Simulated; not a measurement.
**Ba3Sn: one candidate structure**

Aim: relax Ba3Sn from this start, Cu3Pd type (P4/mmm, No. 123), and see where it ends.

Method: DFT PBE, scalar-relativistic, plane waves, PAW.

1 further run of the same task is left out (it didn't finish).

## 1. Starting point

Symmetry: P4/mmm, No. 123, tetragonal system. Conventional cell: a = 5.117 Å, b = 5.117 Å, c = 5.064 Å, α = 90.00°, β = 90.00°, γ = 90.00°. Around Ba (site symmetry mmm) lie 8 Ba at 3.60 to 3.62 Å and 4 Sn at 3.60 Å. Ba (site symmetry 4/mmm) is surrounded by 8 Ba at 3.60 Å and 4 Sn at 3.62 Å. Sn (site symmetry 4/mmm) has 12 Ba at 3.60 to 3.62 Å as nearest neighbours.

As a file:

```
CELL_PARAMETERS angstrom
5.11691 0.00000 0.00000
0.00000 5.11691 0.00000
0.00000 0.00000 5.06431
ATOMIC_POSITIONS crystal
Ba 0.00000 0.50000 0.50000
Ba 0.50000 0.00000 0.50000
Ba 0.50000 0.50000 0.00000
Sn 0.00000 0.00000 0.00000
```

This is candidate A: Cu3Pd type (P4/mmm, No. 123).

## 2. Quick check of gap, pressure and forces (candidate A)

input.yaml reads:

```yaml
crystal:
  lattice:
    - [5.1169054475, 0.0, 0.0]
    - [0.0, 5.1169054475, 0.0]
    - [0.0, 0.0, 5.0643108013]
  atoms:
    - { symbol: Ba, position: [0.0, 0.5, 0.5] }
    - { symbol: Ba, position: [0.5, 0.0, 0.5] }
    - { symbol: Ba, position: [0.5, 0.5, 0.0] }
    - { symbol: Sn, position: [0.0, 0.0, 0.0] }
basis:
  ecutwfc: 420
kpoints:
  mp_grid: { grid: [4, 4, 4] }
hamiltonian:
  xc: pbe
scf:
  occupations: { method: gaussian, width: 0.1 }
  lower_state_search: "off"
output:
  forces: true
  stress: true
  eigenvalues: true
```

Run with:

```sh
dft run input.yaml --threads 1 --pin off --max-ram 2560MiB --backend cpu --events-out ev --progress --plain --runs-dir out
```

The log of the run (excerpt; [...] marks lines left out):

```text
[...]
SCF converged after 8 iterations
Free energy (F): -23873.398082 eV
[...]
E sigma→0 (E₀):  -23873.392499 eV
Entropy (-TS):   -0.011165 eV (-2.791 meV/atom)
Fermi energy:    11.395092 eV
[...]
--- Forces (eV/Å), atoms counted from 1 ---
  atom   1  Ba     0.00000000    -0.00000000     0.00000000
  atom   2  Ba     0.00000000     0.00000000     0.00000000
  atom   3  Ba     0.00000000    -0.00000000     0.00000000
  atom   4  Sn    -0.00000000    -0.00000000     0.00000000
[...]
--- Stress (GPa, compression-positive) ---
        8.154806       0.000000       0.000000
        0.000000       8.154806       0.000000
        0.000000       0.000000       8.647002
  P = ⅓ Tr σ = 8.3189 GPa (83.189 kbar)
--- Band table (eV; the first three rows and the last of 18) ---
  k-point 0: bands = ["-17.0832", "-16.5908", "-16.5815", "-9.0095", "-9.0092", "-9.0092", "-9.0020", "-8.9999", "-3.0809", "-3.0809", "-3.0745", "-1.8603", "-1.8603", "-1.8552", "-1.3031", "-1.3021", "-1.3021", "4.2705", "9.2108", "10.8018", "10.8376", "11.0080", "11.0313", "11.0313", [...]
[...]
```

Wall time 4.7 s (1 thread of Arm Neoverse V2, shared host); peak memory 0.38 GiB.

The probe gives pressure 8.3 GPa, largest force 0.00 eV/Å, gap on this mesh none (metal). With stress or forces this large, a rough relaxation on a coarse mesh goes ahead of the careful one.

## 3. Rough relaxation on the coarse mesh (candidate A)

input.yaml: that of step 2 with these lines changed.

```diff
@@ -23 +23,6 @@
   eigenvalues: true
+relax:
+  adjacent_minimum: "off"
+  f_tol: 0.04
+  max_steps: 70
+  cell: { stress_tol: 0.4 }
```

Run with:

```sh
dft run input.yaml --threads 1 --pin off --max-ram 2560MiB --backend cpu --events-out ev --progress --plain --runs-dir out
```

The log of the run:

```text
Warning: RAYON_NUM_THREADS=1 ignored (pool sized by the plan → 1); use --threads N
Engine: dft, aarch64-unknown-linux-gnu
Pseudopotentials: kind: paw
Pseudopotential: Ba, paw, valence charge 10, recommended cutoff 420 eV (normal), Ba.paw
Pseudopotential: Sn, paw, valence charge 14, recommended cutoff 420 eV (normal), Sn.paw
Functional definition: PBE
  parameter kappa = 0.804
  parameter beta = 0.06672455060314922
  exchange = pbe_x(kappa = kappa, mu = beta*pi^2/3)
  correlation = pbe_c(beta = beta)
Crystal: 4 atoms, lattice volume = 132.597 Å³
Basis set: ecut = 420 eV, 2561 PW (Γ), exchange–correlation on 72×72×72 points (8 copies of the dense FFT grid, shifted against one another)
Bands: 27, of which v1, the nominal top of the filled ones, is band 22 counted from 1 (21 counted from 0)
Symmetry: 16 space group operations
Space group: P4/mmm (ITA 123), of the structure as read, at distance tolerance 5.1e-5 Å
k-points: 18 of 64
Non-local potential: Ba, projectors of the file, l = 0: 3, l = 1: 2, l = 2: 2, l = 3: 2
Non-local potential: Sn, projectors of the file, l = 0: 2, l = 1: 2, l = 2: 2, l = 3: 2
PAW form: soft (Blöchl's): semilocal exchange-correlation on the pseudo side does not see the compensation charge
PAW one-centre angular grid: Ba, 194 points (default); XC on 64 Gauss nodes
PAW one-centre angular grid: Sn, 590 points (default); XC on 64 Gauss nodes
Initial density: superposition of atomic densities (neutral atoms: chi_scale 0, normalization atom), corrected by the library's trained network
Initial wavefunctions: pseudopotential atomic-orbital guess
Functional: x = pbe(κ = 0.804, μ = 0.2195149727645171), c = pbe(β = 0.06672455060314922)
SCF iter   1: F=—  HF=-23873.437273 eV  |F-HF|=—  |Δ(HF+E_count)|=         —  Δρ=4.96e-3  dr2=1.19e-1  ethr=1.77e-3  ⟨swp⟩=8.6  Hψ=2662  notcnv=0
preconditioner: auto → Resta (q_TF=auto, 2.270 Å⁻¹)  ε∞=3.5  [insulator: Δε(μ)=0.229 eV  Ē_g=10.731 eV  σ=0.100 eV  W_gap=0.74  n_scr=26 (ndim 8)  ℏωp=17.1 eV  f_vac=0.000  D(μ)=1.35/eV (n_scr^D=6)  ε∞_Penn≈3.5]
SCF iter   2: F=—  HF=-23873.407628 eV  |F-HF|=—  |Δ(HF+E_count)|=   2.96e-2  Δρ=2.90e-3  dr2=3.45e-2  ethr=2.71e-4  ⟨swp⟩=1.2  Hψ=635  notcnv=0
preconditioner: auto → Kerker (q_TF=auto, 2.270 Å⁻¹)  [metal: Δε(μ)=0.098 eV  Ē_g=10.722 eV  σ=0.100 eV  W_gap=0.42  n_scr=26 (ndim 8)  ℏωp=17.1 eV  f_vac=0.000  D(μ)=1.30/eV (n_scr^D=6)]
SCF iter   3: F=—  HF=-23873.398799 eV  |F-HF|=—  |Δ(HF+E_count)|=   8.83e-3  Δρ=8.09e-4  dr2=3.39e-3  ethr=7.84e-5  ⟨swp⟩=2.1  Hψ=743  notcnv=0
SCF iter   4: F=—  HF=-23873.398360 eV  |F-HF|=—  |Δ(HF+E_count)|=   4.39e-4  Δρ=5.33e-4  dr2=9.16e-4  ethr=7.71e-6  ⟨swp⟩=2.0  Hψ=865  notcnv=0  defer=2
SCF iter   5: F=—  HF=-23873.398141 eV  |F-HF|=—  |Δ(HF+E_count)|=   2.20e-4  Δρ=2.56e-4  dr2=2.80e-4  ethr=2.08e-6  ⟨swp⟩=1.3  Hψ=543  notcnv=0  defer=3
SCF iter   6: F=—  HF=-23873.398066 eV  |F-HF|=—  |Δ(HF+E_count)|=   7.42e-5  Δρ=4.11e-5  dr2=4.08e-6  ethr=6.37e-7  ⟨swp⟩=1.8  Hψ=545  notcnv=0  defer=3
SCF iter   7: F=—  HF=-23873.398082 eV  |F-HF|=—  |Δ(HF+E_count)|=   1.58e-5  Δρ=6.51e-6  dr2=1.04e-7  ethr=9.26e-9  ⟨swp⟩=2.0  Hψ=853  notcnv=0  defer=10
SCF iter   8: F=-23873.398082 eV  HF=-23873.398082 eV  |F-HF|=6.56e-9  |Δ(HF+E_count)|=   7.09e-9  Δρ=1.65e-6  dr2=1.16e-8  ethr=2.27e-10  ⟨swp⟩=8.4  Hψ=2363  notcnv=0
SCF 1 converged in 8 iterations: F = -23873.398082 eV  dr2 = 1.16e-8
relax step   1: F+E_penalty+E_count = -23873.39808211 eV  Δ(F+E_penalty+E_count) = +0.000e0 eV  max|allowed force component| = 4.063e-29 eV/Å  Δτ_max = 0.0000 Å  P = +8.319 GPa  Ω = 132.597 Å³  (8 SCF iters, dr2 threshold 1.00e-7 eV, accepted)
Crystal: 4 atoms, lattice volume = 151.832 Å³
Basis set: ecut = 420 eV, 2945 PW (Γ), exchange–correlation on 72×72×72 points (8 copies of the dense FFT grid, shifted against one another)
Initial density: handed on by an earlier stage of this run
Initial wavefunctions: those handed on with the density
iter 1 solved again at ethr=3.71e-4 eV; its pass at ethr=3.10e-3 eV (dr2=1.63e-1 eV) is discarded
SCF iter   1: F=—  HF=-23874.114318 eV  |F-HF|=—  |Δ(HF+E_count)|=         —  Δρ=6.02e-3  dr2=1.67e-1  ethr=3.71e-4  ⟨swp⟩=1.7  Hψ=3365  notcnv=0
preconditioner: auto → Kerker (q_TF=auto, 2.219 Å⁻¹)  [metal: Δε(μ)=0.016 eV  Ē_g=10.764 eV  σ=0.100 eV  W_gap=0.09  n_scr=26 (ndim 8)  ℏωp=15.9 eV  f_vac=0.000  D(μ)=3.76/eV (n_scr^D=26)]
SCF iter   2: F=—  HF=-23874.079433 eV  |F-HF|=—  |Δ(HF+E_count)|=   3.49e-2  Δρ=3.65e-3  dr2=6.34e-2  ethr=3.71e-4  ⟨swp⟩=1.8  Hψ=630  notcnv=0
SCF iter   3: F=—  HF=-23874.060680 eV  |F-HF|=—  |Δ(HF+E_count)|=   1.88e-2  Δρ=7.09e-4  dr2=1.43e-3  ethr=1.44e-4  ⟨swp⟩=2.1  Hψ=744  notcnv=0
SCF iter   4: F=—  HF=-23874.060497 eV  |F-HF|=—  |Δ(HF+E_count)|=   1.83e-4  Δρ=3.33e-4  dr2=4.23e-4  ethr=3.26e-6  ⟨swp⟩=2.1  Hψ=965  notcnv=0
SCF iter   5: F=—  HF=-23874.060407 eV  |F-HF|=—  |Δ(HF+E_count)|=   9.02e-5  Δρ=8.54e-5  dr2=2.48e-5  ethr=9.61e-7  ⟨swp⟩=2.5  Hψ=837  notcnv=0
SCF iter   6: F=—  HF=-23874.060376 eV  |F-HF|=—  |Δ(HF+E_count)|=   3.08e-5  Δρ=2.57e-5  dr2=2.29e-6  ethr=5.63e-8  ⟨swp⟩=2.3  Hψ=834  notcnv=0
SCF iter   7: F=-23874.060376 eV  HF=-23874.060376 eV  |F-HF|=4.00e-9  |Δ(HF+E_count)|=   6.59e-7  Δρ=5.56e-6  dr2=5.29e-8  ethr=9.09e-10  ⟨swp⟩=9.6  Hψ=3056  notcnv=0
SCF 2 converged in 7 iterations: F = -23874.060376 eV  dr2 = 5.29e-8
relax step   2: F+E_penalty+E_count = -23874.06037584 eV  Δ(F+E_penalty+E_count) = -6.623e-1 eV  max|allowed force component| = 3.155e-30 eV/Å  Δτ_max = 0.0000 Å  P = +3.257 GPa  Ω = 151.832 Å³  energy of the carried Pulay correction = -6.749e-4 eV  (7 SCF iters, dr2 threshold 4.00e-7 eV, accepted)
Crystal: 4 atoms, lattice volume = 167.415 Å³
Basis set: ecut = 420 eV, 3239 PW (Γ), exchange–correlation on 72×72×72 points (8 copies of the dense FFT grid, shifted against one another)
iter 1 solved again at ethr=1.66e-4 eV; its pass at ethr=3.10e-3 eV (dr2=7.32e-2 eV) is discarded
SCF iter   1: F=—  HF=-23874.275185 eV  |F-HF|=—  |Δ(HF+E_count)|=         —  Δρ=3.79e-3  dr2=8.54e-2  ethr=1.66e-4  ⟨swp⟩=2.1  Hψ=3321  notcnv=0
eigensolver tolerance schedule calibrated: the retry pair's looser diagonalisation under-reported the residual by θ = 0.14 (0.11/decade); ethr = c·dr2/N_el runs at the constant in force after the calibration composes with the one it found (an armed cap, an earlier calibration), c = 8.0e-2
preconditioner: auto → Resta (q_TF=auto, 2.184 Å⁻¹)  ε∞=3.0  [insulator: Δε(μ)=0.103 eV  Ē_g=10.715 eV  σ=0.100 eV  W_gap=0.53  n_scr=26 (ndim 8)  ℏωp=15.2 eV  f_vac=0.000  D(μ)=2.09/eV (n_scr^D=6)  ε∞_Penn≈3.0]
SCF iter   2: F=—  HF=-23874.251543 eV  |F-HF|=—  |Δ(HF+E_count)|=   2.36e-2  Δρ=1.57e-3  dr2=7.84e-3  ethr=1.55e-4  ⟨swp⟩=2.0  Hψ=591  notcnv=0
SCF iter   3: F=—  HF=-23874.250525 eV  |F-HF|=—  |Δ(HF+E_count)|=   1.02e-3  Δρ=5.75e-4  dr2=4.87e-4  ethr=1.42e-5  ⟨swp⟩=2.3  Hψ=896  notcnv=0
SCF iter   4: F=—  HF=-23874.250448 eV  |F-HF|=—  |Δ(HF+E_count)|=   7.68e-5  Δρ=2.74e-4  dr2=1.58e-4  ethr=8.83e-7  ⟨swp⟩=2.8  Hψ=923  notcnv=0
SCF iter   5: F=—  HF=-23874.250354 eV  |F-HF|=—  |Δ(HF+E_count)|=   9.41e-5  Δρ=8.31e-5  dr2=1.57e-5  ethr=2.86e-7  ⟨swp⟩=2.2  Hψ=827  notcnv=0
SCF iter   6: F=—  HF=-23874.250352 eV  |F-HF|=—  |Δ(HF+E_count)|=   2.83e-6  Δρ=1.50e-5  dr2=9.26e-7  ethr=2.85e-8  ⟨swp⟩=2.9  Hψ=975  notcnv=0
SCF iter   7: F=-23874.250351 eV  HF=-23874.250351 eV  |F-HF|=2.01e-8  |Δ(HF+E_count)|=   1.70e-7  Δρ=4.43e-6  dr2=2.40e-8  ethr=7.25e-10  ⟨swp⟩=9.1  Hψ=2875  notcnv=0
SCF 3 converged in 7 iterations: F = -23874.250351 eV  dr2 = 2.40e-8
relax step   3: F+E_penalty+E_count = -23874.25035139 eV  Δ(F+E_penalty+E_count) = -1.900e-1 eV  max|allowed force component| = 8.086e-30 eV/Å  Δτ_max = 0.0000 Å  P = +0.807 GPa  Ω = 167.415 Å³  energy of the carried Pulay correction = -1.159e-3 eV  (7 SCF iters, dr2 threshold 4.00e-7 eV, accepted)
Crystal: 4 atoms, lattice volume = 179.402 Å³
Basis set: ecut = 420 eV, 3431 PW (Γ), exchange–correlation on 72×72×72 points (8 copies of the dense FFT grid, shifted against one another)
iter 1 solved again at ethr=1.05e-4 eV; its pass at ethr=3.10e-3 eV (dr2=4.64e-2 eV) is discarded
SCF iter   1: F=—  HF=-23874.271576 eV  |F-HF|=—  |Δ(HF+E_count)|=         —  Δρ=2.64e-3  dr2=5.31e-2  ethr=1.05e-4  ⟨swp⟩=2.2  Hψ=3362  notcnv=0
preconditioner: auto → Resta (q_TF=auto, 2.159 Å⁻¹)  ε∞=2.9  [insulator: Δε(μ)=0.148 eV  Ē_g=10.717 eV  σ=0.100 eV  W_gap=0.54  n_scr=26 (ndim 8)  ℏωp=14.7 eV  f_vac=0.000  D(μ)=1.44/eV (n_scr^D=6)  ε∞_Penn≈2.9]
SCF iter   2: F=—  HF=-23874.257700 eV  |F-HF|=—  |Δ(HF+E_count)|=   1.39e-2  Δρ=9.59e-4  dr2=2.88e-3  ethr=1.05e-4  ⟨swp⟩=2.0  Hψ=576  notcnv=0
SCF iter   3: F=—  HF=-23874.257674 eV  |F-HF|=—  |Δ(HF+E_count)|=   2.59e-5  Δρ=4.54e-4  dr2=3.93e-4  ethr=6.54e-6  ⟨swp⟩=2.2  Hψ=840  notcnv=0
SCF iter   4: F=—  HF=-23874.257708 eV  |F-HF|=—  |Δ(HF+E_count)|=   3.45e-5  Δρ=2.46e-4  dr2=1.40e-4  ethr=8.92e-7  ⟨swp⟩=2.7  Hψ=849  notcnv=0
SCF iter   5: F=—  HF=-23874.257653 eV  |F-HF|=—  |Δ(HF+E_count)|=   5.51e-5  Δρ=8.75e-5  dr2=2.02e-5  ethr=3.18e-7  ⟨swp⟩=2.0  Hψ=807  notcnv=0
SCF iter   6: F=—  HF=-23874.257647 eV  |F-HF|=—  |Δ(HF+E_count)|=   5.92e-6  Δρ=1.45e-5  dr2=1.22e-6  ethr=4.59e-8  ⟨swp⟩=2.9  Hψ=1057  notcnv=0
SCF iter   7: F=-23874.257647 eV  HF=-23874.257647 eV  |F-HF|=7.77e-8  |Δ(HF+E_count)|=   2.69e-7  Δρ=5.83e-6  dr2=8.22e-8  ethr=9.09e-10  ⟨swp⟩=9.4  Hψ=2843  notcnv=0
SCF 4 converged in 7 iterations: F = -23874.257647 eV  dr2 = 8.22e-8
relax step   4: F+E_penalty+E_count = -23874.25764697 eV  Δ(F+E_penalty+E_count) = -7.296e-3 eV  max|allowed force component| = 2.465e-30 eV/Å  Δτ_max = 0.0000 Å  P = -0.537 GPa  Ω = 179.402 Å³  energy of the carried Pulay correction = -1.499e-3 eV  (7 SCF iters, dr2 threshold 4.00e-7 eV, accepted)
Crystal: 4 atoms, lattice volume = 174.413 Å³
Basis set: ecut = 420 eV, 3407 PW (Γ), exchange–correlation on 72×72×72 points (8 copies of the dense FFT grid, shifted against one another)
iter 1 solved again at ethr=1.36e-5 eV; its pass at ethr=3.10e-3 eV (dr2=5.98e-3 eV) is discarded
SCF iter   1: F=—  HF=-23874.268786 eV  |F-HF|=—  |Δ(HF+E_count)|=         —  Δρ=9.98e-4  dr2=6.88e-3  ethr=1.36e-5  ⟨swp⟩=2.1  Hψ=3279  notcnv=0
preconditioner: auto → Resta (q_TF=auto, 2.169 Å⁻¹)  ε∞=3.0  [insulator: Δε(μ)=0.158 eV  Ē_g=10.653 eV  σ=0.100 eV  W_gap=0.61  n_scr=26 (ndim 8)  ℏωp=14.9 eV  f_vac=0.000  D(μ)=0.83/eV (n_scr^D=0)  ε∞_Penn≈3.0]
SCF iter   2: F=—  HF=-23874.266804 eV  |F-HF|=—  |Δ(HF+E_count)|=   1.98e-3  Δρ=4.13e-4  dr2=7.09e-4  ethr=1.36e-5  ⟨swp⟩=2.0  Hψ=598  notcnv=0
SCF iter   3: F=—  HF=-23874.266737 eV  |F-HF|=—  |Δ(HF+E_count)|=   6.67e-5  Δρ=1.63e-4  dr2=6.37e-5  ethr=1.61e-6  ⟨swp⟩=2.2  Hψ=846  notcnv=0
SCF iter   4: F=—  HF=-23874.266742 eV  |F-HF|=—  |Δ(HF+E_count)|=   5.32e-6  Δρ=9.84e-5  dr2=2.74e-5  ethr=1.45e-7  ⟨swp⟩=2.8  Hψ=905  notcnv=0
SCF iter   5: F=—  HF=-23874.266733 eV  |F-HF|=—  |Δ(HF+E_count)|=   8.95e-6  Δρ=4.27e-5  dr2=6.39e-6  ethr=6.22e-8  ⟨swp⟩=2.0  Hψ=789  notcnv=0
SCF iter   6: F=-23874.266731 eV  HF=-23874.266732 eV  |F-HF|=1.01e-7  |Δ(HF+E_count)|=   1.91e-6  Δρ=9.49e-6  dr2=1.26e-7  ethr=9.09e-10  ⟨swp⟩=7.2  Hψ=3481  notcnv=0
SCF 5 converged in 6 iterations: F = -23874.266731 eV  dr2 = 1.26e-7
relax step   5: F+E_penalty+E_count = -23874.26673144 eV  Δ(F+E_penalty+E_count) = -9.084e-3 eV  max|allowed force component| = 3.155e-30 eV/Å  Δτ_max = 0.0000 Å  P = -0.026 GPa  Ω = 174.413 Å³  energy of the carried Pulay correction = -1.360e-3 eV  (6 SCF iters, dr2 threshold 4.00e-7 eV, accepted)
Basis set: ecut = 420 eV, 3407 PW (Γ), exchange–correlation on 80×80×80 points (8 copies of the dense FFT grid, shifted against one another)
Initial wavefunctions: pseudopotential atomic-orbital guess (no wavefunctions were taken with the density)
iter 1 solved again at ethr=4.77e-7 eV; its pass at ethr=3.10e-3 eV (dr2=2.10e-4 eV) is discarded
SCF iter   1: F=—  HF=-23874.270603 eV  |F-HF|=—  |Δ(HF+E_count)|=         —  Δρ=1.34e-4  dr2=4.05e-6  ethr=4.77e-7  ⟨swp⟩=3.6  Hψ=4046  notcnv=0
preconditioner: auto → Resta (q_TF=auto, 2.169 Å⁻¹)  ε∞=2.9  [insulator: Δε(μ)=0.160 eV  Ē_g=10.665 eV  σ=0.100 eV  W_gap=0.61  n_scr=26 (ndim 8)  ℏωp=14.9 eV  f_vac=0.000  D(μ)=0.91/eV (n_scr^D=0)  ε∞_Penn≈2.9]
SCF iter   2: F=—  HF=-23874.270628 eV  |F-HF|=—  |Δ(HF+E_count)|=   2.55e-5  Δρ=7.06e-5  dr2=1.16e-6  ethr=9.21e-9  ⟨swp⟩=2.3  Hψ=875  notcnv=0
SCF iter   3: F=—  HF=-23874.270634 eV  |F-HF|=—  |Δ(HF+E_count)|=   6.40e-6  Δρ=5.53e-6  dr2=3.23e-8  ethr=2.63e-9  ⟨swp⟩=2.0  Hψ=884  notcnv=0
SCF iter   4: F=-23874.270634 eV  HF=-23874.270634 eV  |F-HF|=1.03e-9  |Δ(HF+E_count)|=   1.85e-8  Δρ=9.58e-7  dr2=6.60e-10  ethr=5.82e-12  ⟨swp⟩=4.8  Hψ=2681  notcnv=0
SCF 6 converged in 4 iterations: F = -23874.270634 eV  dr2 = 6.60e-10
relax step   6: F+E_penalty+E_count = -23874.27063448 eV  Δ(F+E_penalty+E_count) = -3.903e-3 eV  max|allowed force component| = 2.367e-30 eV/Å  Δτ_max = 0.0000 Å  P = +0.017 GPa  Ω = 174.413 Å³  stress off target by 2.68e-2 GPa  SCF on the basis re-selected at this cell (its energy is not comparable with the rows above)  (4 SCF iters)
basis re-selected at this cell: Δ(F+E_penalty+E_count) = -3.903e-3 eV, ΔP = +0.044 GPa vs the last step (what re-selecting the basis moved, of the pressure what is left beyond the Pulay correction that the steps carried, after the strain that the cell walked since its last selection, with what the two solves' SCF thresholds leave and, on support functions, any second-order correction that the steps lacked; it is no measure of the basis error at this ecutwfc). The dense FFT grid was sized anew with the basis: this SCF ran on 40×40×40 points, the steps before it on 36×36×36, so part of this shift can come from that change (see relax.cell in the input reference). This SCF's stress stands 2.68e-2 GPa from its target on what of the cell is left free (relax.cell.stress_tol is 4.00e-1 GPa) and its largest allowed force component is 2.37e-30 eV/Å (relax.f_tol is 4.00e-2 eV/Å): within both
SCF converged after 4 iterations
Free energy (F): -23874.270634 eV
Harris-Foulkes:  -23874.270634 eV  (|F-HF|=1.03e-9)
Internal energy: -23874.266071 eV  (E = F + TS)
E sigma→0 (E₀):  -23874.268353 eV
Entropy (-TS):   -0.004564 eV (-1.141 meV/atom)
Fermi energy:    8.283875 eV
--- Per-component energies (eV) ---
  E_band       = -282.225916
  E_kinetic    = 690.946456
  E_local      = -2073.086722  (includes V_loc(G=0)·N_el)
  E_nonlocal   = 139.432745
  E_hartree    = 963.424242
  E_xc         = -885.017391
  E_vxc        = -501.012762  (∫ρ·V_xc dr)
  E_paw        = -19815.530695  (= ΣΔE_a)
  E_vpaw       = -465.354857  (= ΣTr[D̂ρ^β])
  E_aug_tail   = -0.000006  (compensation charges beyond the density's cutoff)
  E_ewald      = -2894.434700
  E_smearing   = -0.004564  (= −TS)
  E_closure    = 0.000000  (closes the sum)
  Σ components = -23874.270634   (vs F -23874.270634, Δ=0.00e0)
--- Forces (eV/Å), atoms counted from 1 ---
  atom   1  Ba     0.00000000    -0.00000000     0.00000000
  atom   2  Ba     0.00000000    -0.00000000     0.00000000
  atom   3  Ba    -0.00000000    -0.00000000     0.00000000
  atom   4  Sn     0.00000000     0.00000000     0.00000000
  max |Σ_I F_I| component: 6.31e-30 eV/Å
--- Stress (GPa, compression-positive) ---
        0.012644       0.000000       0.000000
        0.000000       0.012644       0.000000
        0.000000       0.000000       0.026840
  P = ⅓ Tr σ = 0.0174 GPa (0.174 kbar)
--- Band table (eV; the first three rows and the last of 18) ---
  k-point 0: bands = ["-20.4211", "-20.2422", "-20.2415", "-12.2514", "-12.2513", "-12.2513", "-12.2475", "-12.2474", "-6.0269", "-6.0268", "-6.0268", "-5.4346", "-5.4346", "-5.4342", "-5.1525", "-5.1524", "-5.1524", "1.6510", "6.3412", "8.0002", "8.0021", "8.2578", "8.2584", "8.2584", "8.4407", "8.4407", "8.4430"]
  k-point 1: bands = ["-20.3984", "-20.2653", "-20.2412", "-12.2516", "-12.2516", "-12.2514", "-12.2478", "-12.2472", "-5.9589", "-5.9589", "-5.9253", "-5.4679", "-5.4679", "-5.4478", "-5.3120", "-5.1987", "-5.1987", "1.8539", "6.5342", "7.0924", "7.7493", "7.7493", "8.4181", "8.4885", "8.9773", "9.1846", "9.1846"]
  k-point 2: bands = ["-20.3612", "-20.3029", "-20.2409", "-12.2519", "-12.2519", "-12.2514", "-12.2481", "-12.2469", "-5.8643", "-5.8643", "-5.6670", "-5.6266", "-5.5355", "-5.5355", "-5.4613", "-5.2373", "-5.2373", "2.0848", "6.0059", "7.5096", "7.5096", "7.5833", "8.6411", "9.2890", "10.0909", "10.1092", "10.1092"]
  k-point 17: bands = ["-20.3012", "-20.2999", "-20.2999", "-12.2512", "-12.2512", "-12.2512", "-12.2468", "-12.2467", "-6.3677", "-5.9370", "-5.9370", "-5.9353", "-5.1974", "-5.1970", "-5.1392", "-5.1392", "-5.1389", "1.9146", "7.7233", "7.7233", "7.7242", "7.8460", "7.8460", "7.8460", "10.2247", "10.2290", "10.2290"]
--- Relaxed structure (5 steps of the walk, 5 accepted, 1 SCFs on fresh bases) ---
  F+E_penalty+E_count = -23874.27063448 eV   max|allowed force component| = 2.367e-30 eV/Å   (the final SCF, on the basis selected at the relaxed cell)
  cell:  # Å, volume = 174.4131 Å³
    - [5.588048734561546, 5.024692788286724e-33, 0.0]
    - [5.411207618154933e-33, 5.588048734561546, 0.0]
    - [0.0, 0.0, 5.58545755149876]
  atoms:
    - { symbol: Ba, position: [-1.4121814341723322e-34, 0.5, 0.49999999999999994] }
    - { symbol: Ba, position: [0.5, 2.8261087980199145e-35, 0.49999999999999994] }
    - { symbol: Ba, position: [0.5, 0.5, 0.0] }
    - { symbol: Sn, position: [3.8616288775154914e-34, -4.705280474804414e-35, 0.0] }
```

Run time: 33 s. Hardware: 1 thread of Arm Neoverse V2, shared host; peak memory 0.42 GiB.

Step by step:

```
step  E - E(step 1) (eV/cell)  largest force component (eV/Å)  pressure (GPa)  volume (Å³)
   1                   0.0000                          0.0000            8.32       132.60
   2                  -0.6623                          0.0000            3.26       151.83
   3                  -0.8523                          0.0000            0.81       167.42
   4                  -0.8596                          0.0000           -0.54       179.40
   5                  -0.8686                          0.0000           -0.03       174.41
   6                  -0.8726                          0.0000            0.02       174.41
```

Step 1 is the start. Step 6 repeats the geometry before it on a plane-wave basis chosen anew for that cell, so its energy need not be comparable with the rows above.

|  | before | after | change |
| --- | --- | --- | --- |
| a (Å) | 5.117 | 5.588 | +9.2 % |
| b (Å) | 5.117 | 5.588 | +9.2 % |
| c (Å) | 5.064 | 5.585 | +10.3 % |
| volume (Å³/atom) | 33.15 | 43.60 | +31.5 % |
| shortest distance (Å) | 3.600 | 3.950 | +9.7 % |
| space group (0.01 Å) | P4/mmm | Pm-3m | changed |

Forces and stress were held to the start's 16 operations: a distortion of lower symmetry was not tested.

[end of part 1 of 2]
